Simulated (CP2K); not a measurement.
**CH2FNOSn (SMILES O=C=[N][SnH2][F]) at revPBE-D3(BJ)/TZV2P-MOLOPT-PBE-GTH (core potential)**

What is the energy change on altering one bond length of CH2FNOSn at revPBE-D3(BJ)/TZV2P-MOLOPT-PBE-GTH (core potential)? 

The calculation is run with CP2K 2026.2.

2 further runs of the same task are left out: 2 set aside as unsound or not needed. Runs told in other sessions of the task aren't counted.

## (1) The system as given

CH2FNOSn: 7 atoms, total charge 0, spin state singlet. SMILES: `O=C=[N][SnH2][F]`. Geometry: relaxed at PBE0-D4/def2-TZVP. This is one conformer, not always the lowest.

Bond lengths: O1–C2 1.165 Å, C2–N3 1.203 Å, N3–Sn4 2.002 Å, Sn4–F5 1.915 Å, Sn4–H6 1.690 Å, Sn4–H7 1.694 Å. Angles: O1–C2–N3 176.3°, C2–N3–Sn4 138.7°, N3–Sn4–F5 104.6°, N3–Sn4–H6 107.3°, N3–Sn4–H7 109.3°, F5–Sn4–H6 107.1°, F5–Sn4–H7 106.4°, H6–Sn4–H7 120.9°.

## (2) A single-point energy at revPBE-D3(BJ)/TZV2P-MOLOPT-PBE-GTH (core potential)

job.inp

```
&GLOBAL
  PROJECT job
  RUN_TYPE ENERGY
  PRINT_LEVEL MEDIUM
&END

&FORCE_EVAL
  METHOD QS
  &DFT
    BASIS_SET_FILE_NAME BASIS_MOLOPT_UZH
    POTENTIAL_FILE_NAME POTENTIAL_UZH
    CHARGE 0
    MULTIPLICITY 1
    &QS
      METHOD GPW
      EPS_DEFAULT 1.0E-10
    &END
    &MGRID
      CUTOFF 400
      REL_CUTOFF 50
      NGRIDS 4
    &END
    ! no periodic images
    &POISSON
      PERIODIC NONE
      POISSON_SOLVER MULTIPOLE
    &END
    ! self-consistent field
    &SCF
      SCF_GUESS ATOMIC
      EPS_SCF 1.0E-06
      MAX_SCF 30
      &OT ON
        MINIMIZER DIIS
        PRECONDITIONER FULL_ALL
      &END
      &OUTER_SCF
        EPS_SCF 1.0E-06
        MAX_SCF 5
      &END
    &END
    &XC
      &XC_FUNCTIONAL
        &PBE
          PARAMETRIZATION REVPBE
        &END
      &END
      &VDW_POTENTIAL
        POTENTIAL_TYPE PAIR_POTENTIAL
        &PAIR_POTENTIAL
          TYPE DFTD3(BJ)
          PARAMETER_FILE_NAME dftd3.dat
          REFERENCE_FUNCTIONAL revPBE
          R_CUTOFF 15
        &END
      &END
    &END
    &PRINT
      &MOMENTS
        PERIODIC F
        REFERENCE COM
        MAX_MOMENT 1
      &END
      &MO_CUBES
        NLUMO 3
        NHOMO -1
        WRITE_CUBE F
      &END
      &HIRSHFELD OFF
      &END
    &END
  &END
  &SUBSYS
    ! vacuum box
    &CELL
      ABC [angstrom] 9.6 11.6 9.9
      PERIODIC NONE
    &END
    &COORD
      UNIT bohr
      O     -0.4189523    -5.4221912    -1.7604689
      C     -0.2296017    -3.6033298    -0.5363043
      N     -0.0394953    -1.8107356     0.8492429
      Sn     0.2974429     1.9494415     0.6018778
      F     -1.6574788     2.8534864    -2.3056548
      H     -1.1689846     3.2051645     3.1467719
      H      3.3330989     2.6994738    -0.0816362
    &END
    &TOPOLOGY
      &CENTER_COORDINATES
      &END
    &END
    &KIND O
      BASIS_SET TZV2P-MOLOPT-PBE-GTH-q6
      POTENTIAL GTH-PBE-q6
    &END
    &KIND C
      BASIS_SET TZV2P-MOLOPT-PBE-GTH-q4
      POTENTIAL GTH-PBE-q4
    &END
    &KIND N
      BASIS_SET TZV2P-MOLOPT-PBE-GTH-q5
      POTENTIAL GTH-PBE-q5
    &END
    &KIND Sn
      BASIS_SET TZV2P-MOLOPT-PBE-GTH-q14
      POTENTIAL GTH-PBE-q14
    &END
    &KIND F
      BASIS_SET TZV2P-MOLOPT-PBE-GTH-q7
      POTENTIAL GTH-PBE-q7
    &END
    &KIND H
      BASIS_SET TZV2P-MOLOPT-PBE-GTH-q1
      POTENTIAL GTH-PBE-q1
    &END
  &END
&END
```

On the command line:

```console
$ OMP_NUM_THREADS=1 cp2k.psmp job.inp > job.out
```

Standard output:

```text
CP2K| version string:                                       CP2K version 2026.2
[...]
 GLOBAL| Method name                                                        CP2K
[...]
 GLOBAL| Run type                                                         ENERGY
[...]
 DFT| Spin restricted Kohn-Sham (RKS) calculation                            RKS
 DFT| Multiplicity                                                             1
[...]
 DFT| Charge                                                                   0
[...]
 FUNCTIONAL| PBE:
[...]
 QS| Method:                                                                 GPW
[...]
 QS| Density cutoff [a.u.]:                                                200.0
[...]
 QS| Relative density cutoff [a.u.]:                                        25.0
[...]
                             - Atoms:                                          7
[...]
                             - Spherical basis functions:                    185
[...]
 Number of electrons:                                                         38
[...]
     1 OT DIIS     0.15E+00    0.9     0.14874371      -120.3342829856 -1.20E+02
[...]
     9 OT DIIS     0.15E+00    0.9     0.00000043      -124.7166342977 -9.41E-10
  *** SCF run converged in     9 steps ***
[...]
  Overlap energy of the core charge distribution:               0.00000389390229
  Self energy of the core charge distribution:               -254.24273533454868
  Core Hamiltonian energy:                                     74.43621914440654
  Hartree energy:                                              76.55495049567395
  Exchange-correlation energy:                                -21.45348016299114
  Dispersion energy:                                           -0.01159233414766
  Total energy:                                              -124.71663429770473
[...]
                     Mulliken Population Analysis
 #  Atom  Element  Kind  Atomic population                           Net charge
       1     O        1          6.549958                             -0.549958
       2     C        2          3.093170                              0.906830
       3     N        3          5.839679                             -0.839679
       4     Sn       4         12.824717                              1.175283
       5     F        5          7.517101                             -0.517101
       6     H        6          1.086293                             -0.086293
       7     H        6          1.089082                             -0.089082
 # Total charge                             38.000000                  0.000000
[...]
  Dipole moment [Debye]
    X=  0.1680970E+01 Y=  0.2339031E+01 Z=  0.2393747E+01  Total=      3.7452304
[...]
 WARNING : did not converge in ot_eigensolver
 number of iterations          299  exceeded maximum
 current gradient / target gradient   2.7493561596791499E-004  /    1.0000000000000001E-005
[...]
 HOMO - LUMO gap [eV] :    5.110381
 ENERGY| Total FORCE_EVAL ( QS ) energy [hartree]           -124.716634297704729
[...]
```

Run time: 37 s. Hardware: 1 thread of AMD EPYC 9R45 (Zen 5), shared host; peak memory 0.9 GiB.

## (3) The distorted shape

molecule.inp

```
&GLOBAL
   PROJECT_NAME molecule
   RUN_TYPE ENERGY
   PRINT_LEVEL MEDIUM
&END

&FORCE_EVAL
   METHOD Quickstep
   &DFT
      BASIS_SET_FILE_NAME BASIS_MOLOPT_UZH
      POTENTIAL_FILE_NAME POTENTIAL_UZH
      CHARGE 0
      MULTIPLICITY 1
      &QS
         METHOD GPW
         EPS_DEFAULT 1.0E-10
      &END
      &MGRID
         CUTOFF 400
         REL_CUTOFF 50
         NGRIDS 4
      &END
      &POISSON
         PERIODIC NONE
         POISSON_SOLVER MULTIPOLE
      &END
      &SCF
         SCF_GUESS ATOMIC
         EPS_SCF 1.0E-06
         MAX_SCF 40
         &OT ON
            MINIMIZER DIIS
            PRECONDITIONER FULL_ALL
         &END
         &OUTER_SCF
            EPS_SCF 1.0E-06
            MAX_SCF 10
         &END
      &END
      &XC
         &XC_FUNCTIONAL
            &PBE
               PARAMETRIZATION REVPBE
            &END
         &END
         &VDW_POTENTIAL
            POTENTIAL_TYPE PAIR_POTENTIAL
            &PAIR_POTENTIAL
               TYPE DFTD3(BJ)
               PARAMETER_FILE_NAME dftd3.dat
               REFERENCE_FUNCTIONAL revPBE
               R_CUTOFF 15
            &END
         &END
      &END
      &PRINT
         &MOMENTS
            PERIODIC F
            REFERENCE COM
            MAX_MOMENT 1
         &END
         &MO_CUBES
            NLUMO 3
            NHOMO -1
            WRITE_CUBE F
         &END
         &HIRSHFELD OFF
         &END
      &END
   &END
   &SUBSYS
      &CELL
         ABC [angstrom] 9.8 11.6 10.1
         PERIODIC NONE
      &END
      &COORD
         UNIT bohr
         O     -0.1257008    -5.5578036    -1.3243182
         C      0.0636498    -3.7389422    -0.1001536
         N      0.2537562    -1.9463480     1.2853936
         Sn     0.5906944     1.8138291     1.0380284
         F     -1.6574788     2.8534864    -2.3056548
         H     -0.8757331     3.0695521     3.5829226
         H      3.6263504     2.5638614     0.3545145
      &END
      &TOPOLOGY
         &CENTER_COORDINATES
         &END
      &END
      &KIND O
         BASIS_SET TZV2P-MOLOPT-PBE-GTH-q6
         POTENTIAL GTH-PBE-q6
      &END
      &KIND C
         BASIS_SET TZV2P-MOLOPT-PBE-GTH-q4
         POTENTIAL GTH-PBE-q4
      &END
      &KIND N
         BASIS_SET TZV2P-MOLOPT-PBE-GTH-q5
         POTENTIAL GTH-PBE-q5
      &END
      &KIND Sn
         BASIS_SET TZV2P-MOLOPT-PBE-GTH-q14
         POTENTIAL GTH-PBE-q14
      &END
      &KIND F
         BASIS_SET TZV2P-MOLOPT-PBE-GTH-q7
         POTENTIAL GTH-PBE-q7
      &END
      &KIND H
         BASIS_SET TZV2P-MOLOPT-PBE-GTH-q1
         POTENTIAL GTH-PBE-q1
      &END
   &END
&END
```

On the command line:

```console
$ OMP_NUM_THREADS=1 cp2k.psmp -i molecule.inp > molecule.out 2>&1
```

Standard output, cut to the lines that bear on the results:

```text
CP2K| version string:                                       CP2K version 2026.2
[...]
 GLOBAL| Method name                                                        CP2K
[...]
 GLOBAL| Run type                                                         ENERGY
[...]
 DFT| Spin restricted Kohn-Sham (RKS) calculation                            RKS
 DFT| Multiplicity                                                             1
[...]
 DFT| Charge                                                                   0
[...]
 FUNCTIONAL| PBE:
[...]
 QS| Method:                                                                 GPW
[...]
 QS| Density cutoff [a.u.]:                                                200.0
[...]
 QS| Relative density cutoff [a.u.]:                                        25.0
[...]
                             - Atoms:                                          7
[...]
                             - Spherical basis functions:                    185
[...]
 Number of electrons:                                                         38
[...]
     1 OT DIIS     0.15E+00    1.1     0.14491974      -120.6637409384 -1.21E+02
[...]
    35 OT DIIS     0.15E+00    1.2     0.00000100      -124.7046122030 -9.02E-10
  *** SCF run converged in    35 steps ***
[...]
  Overlap energy of the core charge distribution:               0.00000389149122
  Self energy of the core charge distribution:               -254.24273533454868
  Core Hamiltonian energy:                                     74.18593698855754
  Hartree energy:                                              76.74839243467564
  Exchange-correlation energy:                                -21.38485240893947
  Dispersion energy:                                           -0.01135777425785
  Total energy:                                              -124.70461220302161
[...]
                     Mulliken Population Analysis
 #  Atom  Element  Kind  Atomic population                           Net charge
       1     O        1          6.540462                             -0.540462
       2     C        2          3.082338                              0.917662
       3     N        3          5.828989                             -0.828989
[...]
  Dipole moment [Debye]
    X=  0.2376796E+01 Y=  0.1723986E+01 Z=  0.3388815E+01  Total=      4.4838989
[...]
 HOMO - LUMO gap [eV] :    4.321189
 ENERGY| Total FORCE_EVAL ( QS ) energy [hartree]           -124.704612203021611
[...]
```

Run time: 92 s. Hardware: 1 thread of AMD EPYC 9R45 (Zen 5), shared host; peak memory 0.93 GiB.

## (4) Outcome

At revPBE-D3(BJ)/TZV2P-MOLOPT-PBE-GTH (core potential):

| quantity | value |
| --- | --- |
| first shape: total energy | -124.71663 Eh |
| first shape: dipole moment | 3.75 D |
| first shape: HOMO energy | -7.16 eV |
| first shape: LUMO energy | -2.05 eV |
| first shape: HOMO–LUMO gap | 5.11 eV |
| first shape: dispersion energy | -30.44 kJ/mol |
| distorted shape: total energy | -124.70461 Eh |
| distorted shape: dipole moment | 4.48 D |
| distorted shape: HOMO energy | -7.39 eV |
| distorted shape: LUMO energy | -3.06 eV |
| distorted shape: HOMO–LUMO gap | 4.32 eV |
| distorted shape: dispersion energy | -29.82 kJ/mol |
| energy change with the Sn4–F5 bond stretched from 1.915 to 2.202 Å | 0.327 eV |

**Reading.** With the Sn4–F5 bond stretched from 1.915 to 2.202 Å the energy rises by 0.33 eV (31.6 kJ/mol). The first shape isn't relaxed at this level, so the change isn't measured from a minimum.
